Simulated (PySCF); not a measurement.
**C2F3I (trifluoroiodoethylene): levels of theory compared**

We compute a comparison of 6 runs (HF/STO-3G, HF/def2-SVP, PBE0/3-21G, PBE0/def2-SVP, PBE/def2-SVPD, CCSD(T)/3-21G) of C2F3I (trifluoroiodoethylene). Input form: a Python script.

The calculation is run with PySCF 2.14.0.

### Step 1. The structure to begin with

C2F3I has 6 atoms, charge 0, and is taken as a singlet. As SMILES, `FC(F)=C(F)I`. Geometry: relaxed at PBE0-D4/def2-TZVP.

Bond lengths: F1–C2 1.309 Å, C2–F3 1.307 Å, C2–C4 1.325 Å, C4–F5 1.329 Å, C4–I6 2.055 Å. Angles: F1–C2–F3 112.1°, F1–C2–C4 123.6°, F3–C2–C4 124.3°, C2–C4–F5 119.5°, C2–C4–I6 124.0°, F5–C4–I6 116.5°.

### Step 2. Energy and forces at HF/STO-3G (run 1)

run.py

```python
# FC(F)=C(F)I
import pyscf.grad
from pyscf import gto, scf

molecule = gto.M(
    atom='''
F      1.478144    -3.148662     0.675388
C     -0.145887    -1.295407     0.459392
F     -2.396173    -1.936213     1.250621
C      0.439928     0.959225    -0.456180
F      2.791881     1.413326    -1.209425
I     -2.088336     3.886600    -0.806913
''',
    spin=0,
    basis='sto-3g',
    unit='bohr',
    max_memory=1860,
    verbose=4,
    charge=0,
)

hf = scf.RHF(molecule)
hf.conv_tol = 1e-10
hf.kernel()
if not hf.converged:
    hf = hf.newton().run(hf.mo_coeff, hf.mo_occ)

e_tot = hf.e_tot
print(f'total energy: {e_tot:.8f} hartree')
grad = hf.Gradients().kernel()
dip = hf.dip_moment()
pop, q = hf.mulliken_pop()
```

Started as:

```sh
$ OMP_NUM_THREADS=1 python run.py
```

The program printed:

```text
PySCF version 2.14.0

[... 60 lines left out ...]
converged SCF energy = -7219.56228323655
total energy: -7219.56228324 hartree
[... 12 lines left out ...]
Dipole moment(X, Y, Z, Debye): -0.03145, -0.33192,  0.12075
[... 20 lines left out ...]
pop of  3 C 2pz           1.12125
pop of  4 F 1s            1.99897
pop of  4 F 2s            1.93921
pop of  4 F 2px           1.36347
pop of  4 F 2py           1.93238
pop of  4 F 2pz           1.88011
pop of  5 I 1s            2.00000
pop of  5 I 2s            1.99995
pop of  5 I 3s            1.99971
pop of  5 I 4s            2.00062
pop of  5 I 5s            1.91295
pop of  5 I 2px           2.00003
pop of  5 I 2py           2.00004
pop of  5 I 2pz           2.00000
pop of  5 I 3px           1.99937
pop of  5 I 3py           1.99916
pop of  5 I 3pz           1.99995
pop of  5 I 4px           1.99913
pop of  5 I 4py           1.99880
pop of  5 I 4pz           1.99993
pop of  5 I 5px           1.58534
pop of  5 I 5py           1.43873
pop of  5 I 5pz           1.96640
pop of  5 I 3dxy          1.99991
pop of  5 I 3dyz          1.99999
pop of  5 I 3dz^2         1.99997
pop of  5 I 3dxz          2.00000
pop of  5 I 3dx2-y2       1.99999
pop of  5 I 4dxy          1.99760
pop of  5 I 4dyz          1.99987
pop of  5 I 4dz^2         1.99921
pop of  5 I 4dxz          1.99990
pop of  5 I 4dx2-y2       1.99974
 ** Mulliken atomic charges  **
charge of    0F =     -0.11923
charge of    1C =      0.28556
charge of    2F =     -0.12348
charge of    3C =     -0.03243
charge of    4F =     -0.11414
charge of    5I =      0.10372
```

Wall time 11 s (1 thread of Intel Xeon at 2.50GHz (Skylake/Cascade Lake), shared host); peak memory 0.12 GiB.

### Step 3. Energy and forces at HF/def2-SVP (core potential) (run 2)

input.xyz

```xyz
6

F      0.782200    -1.666200     0.357400
C     -0.077200    -0.685500     0.243100
F     -1.268000    -1.024600     0.661800
C      0.232800     0.507600    -0.241400
F      1.477400     0.747900    -0.640000
I     -1.105100     2.056700    -0.427000
```

calc.py

```python
from pyscf import gto

system = gto.M(
    atom='input.xyz',
    verbose=4,
    basis='def2-svp',
    ecp={'I': 'def2-svp'},
    max_memory=1860,
)

hf = system.RHF()
hf.conv_tol = 1e-10
hf.kernel()
if not hf.converged:
    hf = hf.newton().run(hf.mo_coeff, hf.mo_occ)

e_tot = hf.e_tot
print('Final energy', e_tot)
grad = hf.nuc_grad_method().kernel()
dip = hf.dip_moment()
pop, q = hf.mulliken_pop()
```

Started as:

```sh
$ OMP_NUM_THREADS=1 python calc.py
```

The program printed:

```text
PySCF version 2.14.0

[... 68 lines left out ...]
converged SCF energy = -670.326917512353
Final energy -670.3269175123528
[... 12 lines left out ...]
Dipole moment(X, Y, Z, Debye): -1.07733,  0.69250,  0.03904
[... 64 lines left out ...]
pop of  4 F 3py           0.72508
pop of  4 F 3pz           0.71401
pop of  4 F 3dxy          0.00194
pop of  4 F 3dyz          0.00027
pop of  4 F 3dz^2         0.00132
pop of  4 F 3dxz          0.00271
pop of  4 F 3dx2-y2       0.00347
pop of  5 I 4s            1.82635
pop of  5 I 5s            0.21953
pop of  5 I 6s            1.22740
pop of  5 I 7s            0.68057
pop of  5 I 4px           0.97900
pop of  5 I 4py           0.98398
pop of  5 I 4pz           0.96816
pop of  5 I 5px           1.03801
pop of  5 I 5py           1.03152
pop of  5 I 5pz           1.05224
pop of  5 I 6px           0.82961
pop of  5 I 6py           0.75659
pop of  5 I 6pz           0.97430
pop of  5 I 7px           0.67386
pop of  5 I 7py           0.57690
pop of  5 I 7pz           0.96505
pop of  5 I 4dxy          1.96534
pop of  5 I 4dyz          1.96533
pop of  5 I 4dz^2         1.96528
pop of  5 I 4dxz          1.96531
pop of  5 I 4dx2-y2       1.96500
pop of  5 I 5dxy          0.06660
pop of  5 I 5dyz          0.04100
pop of  5 I 5dz^2         0.04525
pop of  5 I 5dxz          0.03881
pop of  5 I 5dx2-y2       0.03984
 ** Mulliken atomic charges  **
charge of    0F =     -0.25955
charge of    1C =      0.67215
charge of    2F =     -0.25840
charge of    3C =     -0.02629
charge of    4F =     -0.28707
charge of    5I =      0.15915
```

Run time: 26 s. Hardware: 1 thread of Intel Xeon at 2.50GHz (Skylake/Cascade Lake), shared host; peak memory 0.2 GiB.

### Step 4. Energy and gradient at PBE0/3-21G (run 3)

start.xyz

```xyz
6
C2F3I
F      0.782200    -1.666200     0.357400
C     -0.077200    -0.685500     0.243100
F     -1.268000    -1.024600     0.661800
C      0.232800     0.507600    -0.241400
F      1.477400     0.747900    -0.640000
I     -1.105100     2.056700    -0.427000
```

input.py

```python
import pyscf.grad
from pyscf import gto, dft

mol = gto.M(
    atom='start.xyz',
    verbose=4,
    max_memory=1860,
    basis='3-21g',
)

mf = dft.RKS(mol, xc='pbe0')
mf.conv_tol = 1e-10
mf.grids.level = 5
mf.kernel()
if not mf.converged:
    mf = mf.newton().run(mf.mo_coeff, mf.mo_occ)

e_tot = mf.e_tot
print('E = %.10f Eh' % e_tot)
grad = mf.Gradients().kernel()
mf.analyze()
```

Started as:

```sh
$ OMP_NUM_THREADS=1 python input.py
```

The program printed:

```text
PySCF version 2.14.0

[... 92 lines left out ...]
Nuclear Repulsion Energy =             525.859736328906138
[... 9 lines left out ...]
MO #4   energy= -164.554645400355  occ= 2
[... 7 lines left out ...]
MO #12  energy= -24.6927620803169  occ= 2
[... 7 lines left out ...]
MO #20  energy= -6.45898188435832  occ= 2
[... 7 lines left out ...]
MO #28  energy= -2.08991182545682  occ= 2
[... 7 lines left out ...]
MO #36  energy= -0.584129006933714 occ= 2
[... 7 lines left out ...]
MO #44  energy= -0.323111782673056 occ= 2
[... 7 lines left out ...]
MO #52  energy= 0.365044807650394  occ= 0
[... 7 lines left out ...]
MO #60  energy= 0.778419828299632  occ= 0
[... 7 lines left out ...]
MO #68  energy= 1.99338304457276   occ= 0
[... 7 lines left out ...]
MO #76  energy= 3.94305676369957   occ= 0
[... 46 lines left out ...]
pop of  4 F 3pz           0.00057
pop of  5 I 1s            1.99999
pop of  5 I 2s            1.99995
pop of  5 I 3s            1.99970
pop of  5 I 4s            1.99872
pop of  5 I 5s            1.89749
pop of  5 I 6s            0.00967
pop of  5 I 2px           1.99998
pop of  5 I 2py           1.99998
pop of  5 I 2pz           1.99998
pop of  5 I 3px           1.99983
pop of  5 I 3py           1.99982
pop of  5 I 3pz           1.99984
pop of  5 I 4px           1.99922
pop of  5 I 4py           1.99917
pop of  5 I 4pz           1.99932
pop of  5 I 5px           1.56621
pop of  5 I 5py           1.41128
pop of  5 I 5pz           1.95016
pop of  5 I 6px           0.00694
pop of  5 I 6py           0.00807
pop of  5 I 6pz           0.00171
pop of  5 I 3dxy          1.99992
pop of  5 I 3dyz          1.99999
pop of  5 I 3dz^2         1.99997
pop of  5 I 3dxz          1.99999
pop of  5 I 3dx2-y2       1.99997
pop of  5 I 4dxy          1.99970
pop of  5 I 4dyz          1.99995
pop of  5 I 4dz^2         1.99990
pop of  5 I 4dxz          1.99996
pop of  5 I 4dx2-y2       1.99983
 ** Mulliken atomic charges  **
charge of    0F =     -0.16585
charge of    1C =      0.39371
charge of    2F =     -0.16947
charge of    3C =     -0.03406
charge of    4F =     -0.17812
charge of    5I =      0.15379
Dipole moment(X, Y, Z, Debye): -0.68579,  0.30467,  0.07113
```

Run time: 51 s. Hardware: 1 thread of Intel Xeon at 2.50GHz (Skylake/Cascade Lake), shared host; peak memory 0.74 GiB.

Runs 4 to 5 aren't shown in full; the table further down has their settings and results.

### Step 5. A single-point energy at CCSD(T)/3-21G (run 6)

input.py

```python
from pyscf import gto, scf, cc

mol = gto.M(
    atom='''
F        0.782200      -1.666200       0.357400
C       -0.077200      -0.685500       0.243100
F       -1.268000      -1.024600       0.661800
C        0.232800       0.507600      -0.241400
F        1.477400       0.747900      -0.640000
I       -1.105100       2.056700      -0.427000
''',
    verbose=4,
    basis='3-21g',
    max_memory=1860,
)

mf = scf.RHF(mol)
mf.conv_tol = 1e-10
mf.kernel()
if not mf.converged:
    mf = mf.newton().run(mf.mo_coeff, mf.mo_occ)

mycc = cc.CCSD(mf, frozen=23)
mycc.kernel()
e_t = mycc.ccsd_t()
e_tot = mycc.e_tot + e_t
print('E = %.10f Eh' % e_tot)
dip = mf.dip_moment()
pop, q = mf.mulliken_pop()
```

Started as:

```sh
$ OMP_NUM_THREADS=1 python input.py
```

The program printed:

```text
PySCF version 2.14.0

[... 62 lines left out ...]
converged SCF energy = -7259.25435972647
[... 12 lines left out ...]
Init t2, MP2 energy = -7259.81261865806  E_corr(MP2) -0.558258931590288
[... 11 lines left out ...]
CCSD converged
[... 3 lines left out ...]
Dipole moment(X, Y, Z, Debye): -1.11154,  0.73962,  0.03172
[... 44 lines left out ...]
pop of  4 F 3py           1.01194
pop of  4 F 3pz           1.01256
pop of  5 I 1s            1.99988
pop of  5 I 2s            1.99993
pop of  5 I 3s            1.99675
pop of  5 I 4s            1.99963
pop of  5 I 5s            0.96886
pop of  5 I 6s            0.94713
pop of  5 I 2px           1.99929
pop of  5 I 2py           1.99923
pop of  5 I 2pz           1.99939
pop of  5 I 3px           1.99890
pop of  5 I 3py           1.99880
pop of  5 I 3pz           1.99908
pop of  5 I 4px           1.98707
pop of  5 I 4py           1.98554
pop of  5 I 4pz           1.99036
pop of  5 I 5px           0.84939
pop of  5 I 5py           0.76960
pop of  5 I 5pz           0.99230
pop of  5 I 6px           0.62735
pop of  5 I 6py           0.52976
pop of  5 I 6pz           0.97596
pop of  5 I 3dxy          1.99928
pop of  5 I 3dyz          1.99992
pop of  5 I 3dz^2         1.99977
pop of  5 I 3dxz          1.99994
pop of  5 I 3dx2-y2       1.99972
pop of  5 I 4dxy          1.99829
pop of  5 I 4dyz          1.99968
pop of  5 I 4dz^2         1.99947
pop of  5 I 4dxz          1.99973
pop of  5 I 4dx2-y2       1.99889
 ** Mulliken atomic charges  **
charge of    0F =     -0.35915
charge of    1C =      0.79893
charge of    2F =     -0.36142
charge of    3C =     -0.10966
charge of    4F =     -0.35983
charge of    5I =      0.39112
```

It took 22 s on 1 thread of Intel Xeon at 2.50GHz (Skylake/Cascade Lake), shared host; peak memory 0.25 GiB.

### Step 6. All runs side by side

```csv
run,level,core potential,integration grid,task,energy (Eh),dipole moment (D) of the reference,HOMO energy (eV),LUMO energy (eV),wall time
1,HF/STO-3G,–,–,gradient,-7219.562283,0.35,-7.00,7.80,11 s
2,HF/def2-SVP (core potential),def2-svp,–,gradient,-670.326918,1.28,-9.92,2.49,26 s
3,PBE0/3-21G,–,5,gradient,-7262.857198,0.75,-6.91,-0.91,51 s
4,PBE0/def2-SVP (core potential),def2-svp,5,gradient,-672.733313,0.91,-7.11,-1.13,80 s
5,PBE/def2-SVPD (core potential),def2-svp,5,gradient,-672.748095,0.85,-6.07,-2.31,2.5 min
6,CCSD(T)/3-21G,–,–,energy,-7259.841467,1.34,-9.80,2.57,22 s
```

### Step 7. What came out

| quantity | value |
| --- | --- |
| run 6: total energy | -7259.84147 Eh |
| run 6: dipole moment (Hartree–Fock density) | 1.34 D |
| run 6: HOMO energy (Hartree–Fock orbitals) | -9.80 eV |
| run 6: LUMO energy (Hartree–Fock orbitals) | 2.57 eV |
| run 6: HOMO–LUMO gap (Hartree–Fock orbitals) | 12.37 eV |
| run 6: correlation energy (23 core orbitals frozen) | -587.1 mEh |
| run 6: (T) correction | -14.34 mEh |
| run 6: T1 diagnostic | 0.010 |

**Reading.** Among the runs that give it from their own density at one geometry, the dipole moment runs from 0.35 D (HF/STO-3G) to 1.28 D (HF/def2-SVP). The two ends differ in basis and treatment of relativity. Among the like runs compared (one geometry, species and surroundings), the HOMO–LUMO gap runs from 3.76 eV (PBE/def2-SVPD) to 14.80 eV (HF/STO-3G). The two ends differ in method and basis and treatment of relativity. Totals of different functionals can't be ranked against each other. Some runs of one species differ in core potentials or relativity; totals across that change don't compare. In run 1 the basis is minimal, so dipoles, gaps and forces are rough. In runs 1, 3, 6 relativity is left out where basis or elements ask for it. All runs together took 5.6 min, the longest 2.5 min.
